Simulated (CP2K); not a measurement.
**PM3 run of C2H5FNSi (SMILES C=C[Si](N)F)**

What is the vertical ionisation energy of C2H5FNSi at PM3? 

The results are computed with CP2K 2026.2.

3 further runs of the same task are left out: 1 that didn't finish, 2 set aside as unsound or not needed.

### 1 The molecule

C2H5FNSi has 10 atoms, charge 0, and is taken as a doublet. SMILES: `C=C[Si](N)F`. The shape is that of a PBE0-D4/def2-TZVP optimisation. This is one conformer, not always the lowest.

Bond lengths: C1–C2 1.333 Å, C2–Si3 1.847 Å, Si3–N4 1.701 Å, Si3–F5 1.613 Å, C1–H6 1.086 Å, C1–H7 1.086 Å, C2–H8 1.088 Å, N4–H9 1.005 Å, N4–H10 1.009 Å. Some angles: C1–C2–Si3 123.0°, C2–Si3–N4 109.0°, C2–Si3–F5 107.0°, N4–Si3–F5 114.5°, C1–C2–H8 118.8°, Si3–C2–H8 118.1°, C2–C1–H6 122.1°, C2–C1–H7 121.6°, Si3–N4–H9 122.4°, Si3–N4–H10 121.7°.

### 2 The energy at PM3

File molecule.xyz:

```xyz
10

C     -0.738300     1.181200    -0.941900
C     -0.674200    -0.150400    -0.917000
Si     0.666000    -1.076600    -0.046200
N      1.160300    -0.187000     1.316700
F      0.086700    -2.544300     0.286300
H     -1.512500     1.711600    -1.489100
H     -0.013900     1.795400    -0.414600
H     -1.408300    -0.721500    -1.482200
H      2.016600    -0.382500     1.806100
H      0.500900     0.322900     1.884900
```

File run.inp:

```
&GLOBAL
 PROJECT run
 RUN_TYPE ENERGY
 PRINT_LEVEL MEDIUM
&END GLOBAL
&FORCE_EVAL
 METHOD QS
 &DFT
  MULTIPLICITY 2
  UNRESTRICTED_KOHN_SHAM T
  ! Quickstep
  &QS
   METHOD PM3
   EPS_DEFAULT 1.0E-10
   &SE
    &COULOMB
     CUTOFF [angstrom] 50
     RC_RANGE [angstrom] 0
    &END COULOMB
    &EXCHANGE
     CUTOFF [angstrom] 50
     RC_RANGE [angstrom] 0
    &END EXCHANGE
   &END SE
  &END QS
  &POISSON
   PERIODIC NONE
   POISSON_SOLVER ANALYTIC
  &END POISSON
  &SCF
   SCF_GUESS ATOMIC
   EPS_SCF 1.0E-07
   MAX_SCF 100
   ADDED_MOS 4
   &DIAGONALIZATION
    ALGORITHM STANDARD
   &END DIAGONALIZATION
   &MIXING
    METHOD DIRECT_P_MIXING
    ALPHA 0.4
   &END MIXING
  &END SCF
  &PRINT
   &MOMENTS
    PERIODIC F
    REFERENCE COM
    MAX_MOMENT 1
   &END MOMENTS
   &MO ON
    ENERGIES T
    OCCUPATION_NUMBERS T
    NDIGITS 6
    &EACH
     QS_SCF 0
    &END EACH
    ADD_LAST NUMERIC
   &END MO
   &HIRSHFELD OFF
   &END HIRSHFELD
  &END PRINT
 &END DFT
 &SUBSYS
  &CELL
   ABC 13.5 14.3 13.4
   PERIODIC NONE
  &END CELL
  &TOPOLOGY
   COORD_FILE_NAME molecule.xyz
   COORD_FILE_FORMAT XYZ
   &CENTER_COORDINATES
   &END CENTER_COORDINATES
  &END TOPOLOGY
 &END SUBSYS
&END FORCE_EVAL
```

Started as:

```sh
$ OMP_NUM_THREADS=1 cp2k.psmp -i run.inp -o run.out
```

What it wrote:

```text
CP2K| version string:                                       CP2K version 2026.2
[...]
 GLOBAL| Method name                                                        CP2K
[...]
 GLOBAL| Run type                                                         ENERGY
[...]
                             - Atoms:                                         10
[...]
                             - Spherical basis functions:                     25
[...]
 Number of electrons:                                                         15
[...]
     1 P_Mix/Diag. 0.40E+00    0.0     0.35694742       -30.1112614455 -3.01E+01
[...]
    60 DIIS/Diag.  0.99E-07    0.0     0.00000010       -36.3967122443 -1.07E-13
  *** SCF run converged in    60 steps ***
  Core-core repulsion energy [eV]:                           1803.12998889850496
  Core Hamiltonian energy [eV]:                             -1614.36283260986693
  Two-electron integral energy [eV]:                        -2358.34412856927565
  Electronic energy [eV]:                                   -2793.53489689450453
  Total energy [eV]:                                         -990.40490799599991
  Atomic reference energy [eV]:                               987.28288791414298
  Heat of formation [kcal/mol]:                               -71.99549913400159
[...]
 SE_DIPOLE| Moment [Debye]         -0.33689683      -1.33728700      -0.73606450
 SE_DIPOLE| Derivative [a.u.]       0.00000000       0.00000000       0.00000000
 ENERGY| Total FORCE_EVAL ( QS ) energy [hartree]            -36.396712244290079
[...]
```

It took 0.32 s on 1 thread of Arm Neoverse V2, shared host.

### 3 The singlet cation

molecule.xyz is that of step 2.

File job.inp:

```
&FORCE_EVAL
 METHOD QUICKSTEP
 &DFT
  CHARGE 1
  # Quickstep
  &QS
   METHOD PM3
   EPS_DEFAULT 1.0E-10
   &SE
    &COULOMB
     CUTOFF [angstrom] 50
     RC_RANGE [angstrom] 0
    &END COULOMB
    &EXCHANGE
     CUTOFF [angstrom] 50
     RC_RANGE [angstrom] 0
    &END EXCHANGE
   &END SE
  &END QS
  &POISSON
   PERIODIC NONE
   POISSON_SOLVER ANALYTIC
  &END POISSON
  # SCF settings
  &SCF
   SCF_GUESS ATOMIC
   EPS_SCF 1.0E-07
   MAX_SCF 100
   ADDED_MOS 4
   &DIAGONALIZATION
    ALGORITHM STANDARD
   &END DIAGONALIZATION
   &MIXING
    METHOD DIRECT_P_MIXING
    ALPHA 0.4
   &END MIXING
  &END SCF
  # extra output
  &PRINT
   &MOMENTS
    PERIODIC F
    REFERENCE COM
    MAX_MOMENT 1
   &END MOMENTS
   &MO ON
    ENERGIES T
    OCCUPATION_NUMBERS T
    NDIGITS 6
    &EACH
     QS_SCF 0
    &END EACH
    ADD_LAST NUMERIC
   &END MO
   &HIRSHFELD OFF
   &END HIRSHFELD
  &END PRINT
 &END DFT
 &SUBSYS
  # box in angstrom
  &CELL
   ABC 13.5 14.3 13.4
   PERIODIC NONE
  &END CELL
  &TOPOLOGY
   COORD_FILE_NAME molecule.xyz
   COORD_FILE_FORMAT XYZ
   &CENTER_COORDINATES
   &END CENTER_COORDINATES
  &END TOPOLOGY
 &END SUBSYS
&END FORCE_EVAL
&GLOBAL
 PROJECT_NAME job
 RUN_TYPE ENERGY
 PRINT_LEVEL MEDIUM
&END GLOBAL
```

Started as:

```sh
$ OMP_NUM_THREADS=1 cp2k.psmp -i job.inp > job.out 2>&1
```

What it wrote:

```text
CP2K| version string:                                       CP2K version 2026.2
[...]
 GLOBAL| Method name                                                        CP2K
[...]
 GLOBAL| Run type                                                         ENERGY
[...]
                             - Atoms:                                         10
[...]
                             - Spherical basis functions:                     25
[...]
 Number of electrons:                                                         28
[...]
     1 P_Mix/Diag. 0.40E+00    0.0     0.69539192       -29.6831499923 -2.97E+01
[...]
    23 DIIS/Diag.  0.78E-07    0.0     0.00000006       -36.1199232962 -1.28E-13
  *** SCF run converged in    23 steps ***
  Core-core repulsion energy [eV]:                           1803.12998889850496
  Core Hamiltonian energy [eV]:                             -1587.50974956841196
  Two-electron integral energy [eV]:                        -2396.98667402400315
  Electronic energy [eV]:                                   -2786.00308658041376
  Total energy [eV]:                                         -982.87309768190869
  Atomic reference energy [eV]:                               987.28288791414298
  Heat of formation [kcal/mol]:                               101.69218663613188
[...]
 SE_DIPOLE| Moment [Debye]         -3.18619342      -1.14364054       0.31293289
 SE_DIPOLE| Derivative [a.u.]       0.00000000       0.00000000       0.00000000
 ENERGY| Total FORCE_EVAL ( QS ) energy [hartree]            -36.119923296186784
[...]
```

Run time: 0.22 s. Hardware: 1 thread of Arm Neoverse V2, shared host.

### 4 Summary of results

At PM3:

| quantity | value |
| --- | --- |
| doublet C2H5FNSi: total energy | -36.39671 Eh |
| doublet C2H5FNSi: dipole moment | 1.56 D |
| doublet C2H5FNSi: HOMO energy (highest over α and β) | -7.68 eV |
| doublet C2H5FNSi: LUMO energy (lowest over α and β) | -1.43 eV |
| doublet C2H5FNSi: heat of formation | -72.0 kcal/mol |
| singlet cation: total energy | -36.11992 Eh |
| singlet cation: HOMO energy | -14.28 eV |
| singlet cation: LUMO energy | -7.37 eV |
| singlet cation: HOMO–LUMO gap | 6.91 eV |
| singlet cation: heat of formation | 101.7 kcal/mol |
| vertical ionisation energy (to the singlet cation) | 7.532 eV |

In words: The vertical ionisation energy comes to 7.53 eV (174 kcal/mol). Only the singlet of the ionised species was computed; a triplet could lie lower.
